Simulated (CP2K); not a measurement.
**B3N2H9 (SMILES B[NH+]1[BH2-][NH2+][BH2-]1), run twice**

Wanted: the energy of B3N2H9, PM6.

The results are computed with CP2K 2026.2.

2 further runs of the same task are left out: 1 that didn't finish, 1 set aside as unsound or not needed.

## (1) The molecule

B3N2H9 has 14 atoms, charge 0, and is taken as a singlet. SMILES: `B[NH+]1[BH2-][NH2+][BH2-]1`. Geometry: relaxed at GFN2-xTB.

Bond lengths: B1–N2 1.427 Å, N2–B3 1.628 Å, B3–N4 1.577 Å, N2–B5 1.627 Å, N4–B5 1.577 Å, B1–H6 1.168 Å, B1–H7 1.174 Å, N2–H8 1.011 Å, B3–H9 1.185 Å, B3–H10 1.186 Å, N4–H11 1.011 Å, N4–H12 1.011 Å, B5–H13 1.187 Å, B5–H14 1.184 Å. Some angles: B1–N2–B3 119.0°, B1–N2–B5 119.3°, B3–N2–B5 84.2°, N2–B3–N4 94.0°, B3–N4–B5 87.6°, N2–B5–N4 94.1°, B1–N2–H8 112.9°, B3–N2–H8 109.0°, B5–N2–H8 109.1°, N2–B1–H6 118.8°.

## (2) The input as first written

molecule.inp

```
&GLOBAL
  PROJECT_NAME molecule
  RUN_TYPE ENERGY
  PRINT_LEVEL MEDIUM
&END

&FORCE_EVAL
  METHOD QS
  &DFT
    CHARGE 0
    MULTIPLICITY 1
    &QS
      METHOD PM6
      EPS_DEFAULT 1.0E-10
      &SE
        &COULOMB
          CUTOFF [angstrom] 50
          RC_RANGE [angstrom] 0
        &END
        &EXCHANGE
          CUTOFF [angstrom] 50
          RC_RANGE [angstrom] 0
        &END
      &END
    &END
    ! no periodic images
    &POISSON
      PERIODIC NONE
      POISSON_SOLVER ANALYTIC
    &END
    ! SCF settings
    &SCF
      SCF_GUESS ATOMIC
      EPS_SCF 1.0E-06
      MAX_SCF 2
      ADDED_MOS 8
      &DIAGONALIZATION
        ALGORITHM STANDARD
      &END
      &MIXING
        METHOD DIRECT_P_MIXING
        ALPHA 0.4
      &END
    &END
    ! extra output
    &PRINT
      &MOMENTS
        PERIODIC F
        REFERENCE COM
        MAX_MOMENT 1
      &END
      &MO ON
        ENERGIES T
        OCCUPATION_NUMBERS T
        NDIGITS 6
        &EACH
          QS_SCF 0
        &END
        ADD_LAST NUMERIC
      &END
      &HIRSHFELD OFF
      &END
    &END
  &END
  &SUBSYS
    ! vacuum box
    &CELL
      ABC [angstrom] 13.5 14.4 13.3
      PERIODIC NONE
    &END
    &COORD
      B      0.561350    -1.719000    -0.709920
      N      0.446390    -0.298040    -0.659040
      B     -1.025700     0.368610    -0.460070
      N     -0.651950     1.056630     0.909250
      B      0.804440     0.479620     0.724430
      H      0.061140    -2.354810     0.133170
      H      1.149530    -2.237180    -1.583820
      H      0.915160     0.161950    -1.427210
      H     -1.877450    -0.445980    -0.341140
      H     -1.215730     1.165180    -1.318490
      H     -1.147090     0.685040     1.708720
      H     -0.726220     2.064780     0.928550
      H      1.594530     1.337100     0.502040
      H      1.111600    -0.263890     1.593530
    &END
    &TOPOLOGY
      &CENTER_COORDINATES
      &END
    &END
  &END
&END
```

Command:

```bash
$ OMP_NUM_THREADS=1 cp2k.psmp -i molecule.inp -o molecule.out
```

What it wrote:

```text
CP2K| version string:                                       CP2K version 2026.2
 CP2K| Input file name                                              molecule.inp

 GLOBAL| Basis set file name                                           BASIS_SET
 GLOBAL| Potential file name                                           POTENTIAL
 GLOBAL| Coordinate file name                                      __STD_INPUT__
 GLOBAL| Method name                                                        CP2K
 GLOBAL| Project name                                                   molecule
 GLOBAL| Run type                                                         ENERGY
 GLOBAL| FFT library                                                       FFTW3
 GLOBAL| Diagonalization library                                       ScaLAPACK
 GLOBAL| Global print level                                               MEDIUM
 GLOBAL| Total number of message passing processes                             1
 GLOBAL| Number of threads for this process                                    1
 GLOBAL| CPU model name                                                  UNKNOWN

[... 138 lines left out ...]
  Step     Update method      Time    Convergence         Total energy    Change
[... 11 lines left out ...]
  Total energy [eV]:                                         -501.70790326293184

  Atomic reference energy [eV]:                               647.52358263945234
  Heat of formation [kcal/mol]:                              3362.58971532045689

 *******************************************************************************
 *   ___                                                                       *
 *  /   \                                                                      *
 * [ABORT]                                                                     *
 *  \___/     SCF run NOT converged. To continue the calculation regardless,   *
 *    |             please set the keyword IGNORE_CONVERGENCE_FAILURE.         *
 *  O/|                                                                        *
 * /| |                                                                        *
 * / \                                                            qs_scf.F:702 *
 *******************************************************************************

 ===== Routine Calling Stack =====

            3 scf_env_do_scf
            2 qs_energies
            1 CP2K

Program received signal SIGABRT: Process abort signal.

Backtrace for this error:
#0  0x4a9fbbcaf957 in ???
#1  0x4a9fdc564cac in __pthread_kill_implementation
#2  0x4a9fdc50bfb7 in raise
#3  0x4a9fdc4f5d37 in abort
#4  0x4a9fbc382d83 in ???
#5  0x4a9fbc384297 in ???
#6  0x4a9fbd2599ab in ???
#7  0x4a9fbd263c7b in ???
#8  0x4a9fbd0d555b in ???
#9  0x4a9fbbd5a0cf in ???
#10  0x4a9fbc63745f in ???
#11  0x4a9fbc639d0b in ???
#12  0x4a9fbbd50db3 in ???
#13  0x4a9fbbd4ef13 in ???
#14  0x4a9fdc4f6573 in __libc_start_call_main
#15  0x4a9fdc4f6657 in __libc_start_main_impl
#16  0x4a9fbbd4f06f in ???
#17  0xffffffffffffffff in ???
```

It took 0.36 s on 1 thread of Arm Neoverse N1, shared host; peak memory 0.14 GiB.

## (3) What went wrong

No converged result was reached.

The telling line is `\___/     SCF run NOT converged. To continue the calculation regardless,`. Cause: few scf steps. Among its listed settings the sound run differs in this, and the input shows the rest: iteration cap 150 in place of 2.

## (4) Second attempt

mol.inp

```
&GLOBAL
  PROJECT_NAME mol
  RUN_TYPE ENERGY
  PRINT_LEVEL MEDIUM
&END GLOBAL

&FORCE_EVAL
  METHOD QS
  &DFT
    ! Quickstep
    &QS
      METHOD PM6
      EPS_DEFAULT 1.0E-10
      &SE
        &COULOMB
          CUTOFF [angstrom] 50
          RC_RANGE [angstrom] 0
        &END COULOMB
        &EXCHANGE
          CUTOFF [angstrom] 50
          RC_RANGE [angstrom] 0
        &END EXCHANGE
      &END SE
    &END QS
    ! no periodic images
    &POISSON
      PERIODIC NONE
      POISSON_SOLVER ANALYTIC
    &END POISSON
    &SCF
      SCF_GUESS ATOMIC
      EPS_SCF 1.0E-06
      MAX_SCF 150
      ADDED_MOS 8
      &DIAGONALIZATION
        ALGORITHM STANDARD
      &END DIAGONALIZATION
      &MIXING
        METHOD DIRECT_P_MIXING
        ALPHA 0.4
      &END MIXING
    &END SCF
    &PRINT
      &MOMENTS
        PERIODIC F
        REFERENCE COM
        MAX_MOMENT 1
      &END MOMENTS
      &MO ON
        ENERGIES T
        OCCUPATION_NUMBERS T
        NDIGITS 6
        &EACH
          QS_SCF 0
        &END EACH
        ADD_LAST NUMERIC
      &END MO
      &HIRSHFELD OFF
      &END HIRSHFELD
    &END PRINT
  &END DFT
  ! structure
  &SUBSYS
    &CELL
      ABC 13.5 14.4 13.3
      PERIODIC NONE
    &END CELL
    &COORD
      B      0.561350    -1.719000    -0.709920
      N      0.446390    -0.298040    -0.659040
      B     -1.025700     0.368610    -0.460070
      N     -0.651950     1.056630     0.909250
      B      0.804440     0.479620     0.724430
      H      0.061140    -2.354810     0.133170
      H      1.149530    -2.237180    -1.583820
      H      0.915160     0.161950    -1.427210
      H     -1.877450    -0.445980    -0.341140
      H     -1.215730     1.165180    -1.318490
      H     -1.147090     0.685040     1.708720
      H     -0.726220     2.064780     0.928550
      H      1.594530     1.337100     0.502040
      H      1.111600    -0.263890     1.593530
    &END COORD
    &TOPOLOGY
      &CENTER_COORDINATES
      &END CENTER_COORDINATES
    &END TOPOLOGY
  &END SUBSYS
&END FORCE_EVAL
```

Command:

```bash
$ OMP_NUM_THREADS=1 cp2k.psmp -i mol.inp > mol.out 2>&1
```

What it wrote:

```text
CP2K| version string:                                       CP2K version 2026.2
[...]
 GLOBAL| Method name                                                        CP2K
[...]
 GLOBAL| Run type                                                         ENERGY
[...]
                             - Atoms:                                         14
[...]
                             - Spherical basis functions:                     29
[...]
 Number of electrons:                                                         28
[...]
     1 P_Mix/Diag. 0.40E+00    0.0     0.82847761       -15.7952783221 -1.58E+01
[...]
    16 DIIS/Diag.  0.25E-06    0.0     0.00000097       -23.9076455691 -2.34E-11
  *** SCF run converged in    16 steps ***
  Core-core repulsion energy [eV]:                           2013.22785635444893
  Core Hamiltonian energy [eV]:                              -977.49113659999080
  Two-electron integral energy [eV]:                        -3372.59368088427527
  Electronic energy [eV]:                                   -2663.78797704212820
  Total energy [eV]:                                         -650.56012068767950
  Atomic reference energy [eV]:                               647.52358263945234
  Heat of formation [kcal/mol]:                               -70.02423645253008
[...]
 SE_DIPOLE| Moment [Debye]          0.36086144      -0.91700536      -0.45730649
 SE_DIPOLE| Derivative [a.u.]       0.00000000       0.00000000       0.00000000
 ENERGY| Total FORCE_EVAL ( QS ) energy [hartree]            -23.907645569114777
[...]
```

It took 0.44 s on 1 thread of Arm Neoverse N1, shared host; peak memory 0.14 GiB.

## (5) What came out

Level: PM6.

```
         quantity           value
     total energy    -23.90765 Eh
    dipole moment          1.09 D
      HOMO energy       -10.63 eV
      LUMO energy        -0.47 eV
    HOMO–LUMO gap        10.17 eV
heat of formation  -70.0 kcal/mol
```
